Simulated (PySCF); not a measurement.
**Ways to converge the SCF of BeO**

The same problem is solved with other solver options, one edit a run.

Computed with PySCF 2.14.0. Level: each script names its method and basis.

### Step 1. The system as given

BeO: 2 atoms, charge 0, spin multiplicity 1.

Bond lengths: Be1–O2 1.451 Å.

### Step 2. The run that the others are compared with

The input, input.py:

```python
from pyscf import gto, scf, mp

mol = gto.M(
    atom='Be 0 0 0; O 0 0 1.451',
    basis='cc-pvdz',
    charge=0,
    spin=0,
    verbose=3,
)
mf = scf.RHF(mol)
mf = mf.density_fit(auxbasis='def2-universal-jkfit')
mf.kernel()
mp.MP2(mf, frozen=1).kernel()
mf.dip_moment()
print('orbital energies (hartree):', mf.mo_energy[..., max(0, mol.nelec[1]-3):mol.nelec[0]+3].round(4))
```

On the command line:

```console
$ python input.py
```

Its log is not repeated here.

In short: E(SCF) = -89.393375 Eh, E(MP2) − E(SCF) = -0.25887 Eh, μ = 7.40 D (of the SCF density).

The bond length is a typed value, not an optimised one.

### Step 3. Initial guess chk

Variant 1 changes initial guess: minao → chk.

input.py, as its differences from that of step 2:

```diff
@@ -11,2 +11,3 @@
 mf = mf.density_fit(auxbasis='def2-universal-jkfit')
+mf.init_guess = 'chk'
 mf.kernel()
```

On the command line:

```console
$ python input.py
```

Log:

```text
converged SCF energy = -89.3933749304941
E(DFRMP2) = -89.6522445736361  E_corr = -0.258869643141955
E(SCS-DFRMP2) = -89.6418255398262  E_corr = -0.248450609332047
Dipole moment(X, Y, Z, Debye): -0.00000,  0.00000, -7.39609
orbital energies (hartree): [-0.4386 -0.3696 -0.3696 -0.0647  0.103   0.103 ]
```

Wall time 0.87 s (1 thread, shared host).

Outcome: E(SCF) = -89.393375 Eh (no change), E(MP2) − E(SCF) = -0.25887 Eh, μ = 7.40 D (of the SCF density).

### Step 4. Point-group symmetry on

Variant 2 changes point-group symmetry: off → on.

input.py, as its differences from that of step 2:

```diff
@@ -7,2 +7,3 @@
     spin=0,
+    symmetry=True,
     verbose=3,
```

On the command line:

```console
$ python input.py
```

Log:

```text
converged SCF energy = -89.393374930494
E(DFRMP2) = -89.652244573636  E_corr = -0.258869643141954
E(SCS-DFRMP2) = -89.6418255398261  E_corr = -0.248450609332046
Dipole moment(X, Y, Z, Debye):  0.00000,  0.00000, -7.39609
orbital energies (hartree): [-0.4386 -0.3696 -0.3696 -0.0647  0.103   0.103 ]
```

Wall time 0.85 s (1 thread, shared host).

Result: E(SCF) = -89.393375 Eh (no change), E(MP2) − E(SCF) = -0.25887 Eh, μ = 7.40 D (of the SCF density).

### Step 5. Damping 0.8

Variant 3 changes damping: none → 0.8.

input.py, as its differences from that of step 2:

```diff
@@ -11,2 +11,4 @@
 mf = mf.density_fit(auxbasis='def2-universal-jkfit')
+mf.damp = 0.8
+mf.diis_start_cycle = 8
 mf.kernel()
```

On the command line:

```console
$ python input.py
```

Log:

```text
converged SCF energy = -89.3933749304765
E(DFRMP2) = -89.6522439500235  E_corr = -0.258869019546948
E(SCS-DFRMP2) = -89.6418249550144  E_corr = -0.248450024537829
Dipole moment(X, Y, Z, Debye): -0.00000,  0.00000, -7.39613
orbital energies (hartree): [-0.4386 -0.3696 -0.3696 -0.0647  0.103   0.103 ]
```

It took 0.88 s on 1 thread, shared host.

This run: E(SCF) = -89.393375 Eh (no change), E(MP2) − E(SCF) = -0.25887 Eh, μ = 7.40 D (of the SCF density).

The script also starts DIIS later, which adds to the count of cycles.

### Step 6. Second-order solver on

Variant 4 changes second-order solver: off → on.

input.py, as its differences from that of step 2:

```diff
@@ -11,2 +11,3 @@
 mf = mf.density_fit(auxbasis='def2-universal-jkfit')
+mf = mf.newton()
 mf.kernel()
```

On the command line:

```console
$ python input.py
```

Log:

```text
converged SCF energy = -89.3933749304886
E(DFRMP2) = -89.6522445269139  E_corr = -0.25886959642531
E(SCS-DFRMP2) = -89.6418255010834  E_corr = -0.24845057059478
Dipole moment(X, Y, Z, Debye):  0.00000, -0.00000, -7.39608
orbital energies (hartree): [-0.4386 -0.3696 -0.3696 -0.0647  0.103   0.103 ]
```

It took 0.91 s on 1 thread, shared host.

Outcome: E(SCF) = -89.393375 Eh (no change), E(MP2) − E(SCF) = -0.25887 Eh, μ = 7.40 D (of the SCF density).

### Step 7. All runs together

```
                    run  E(SCF) (hartree)  from base (eV)  gap (eV)  SCF dipole (D)                           after the SCF
                   base        -89.393375               0      8.30            7.40  MP2 correlation -7.044 eV, core frozen
      initial guess chk        -89.393375          0.0000      8.30            7.40  MP2 correlation -7.044 eV, core frozen
point-group symmetry on        -89.393375          0.0000      8.30            7.40  MP2 correlation -7.044 eV, core frozen
            damping 0.8        -89.393375          0.0000      8.30            7.40  MP2 correlation -7.044 eV, core frozen
 second-order solver on        -89.393375          0.0000      8.30            7.40  MP2 correlation -7.044 eV, core frozen
```

Wall time on 1 thread, shared host, start-up included: base 0.93 s; initial guess chk 0.87 s; point-group symmetry on 0.85 s; damping 0.8 0.88 s; second-order solver on 0.91 s.

The SCF energy stays the same, to the digits that matter, with initial guess chk or point-group symmetry on or damping 0.8 or second-order solver on. PySCF falls back to minao for a guess that it doesn't know or can't read, so that run repeats the base.
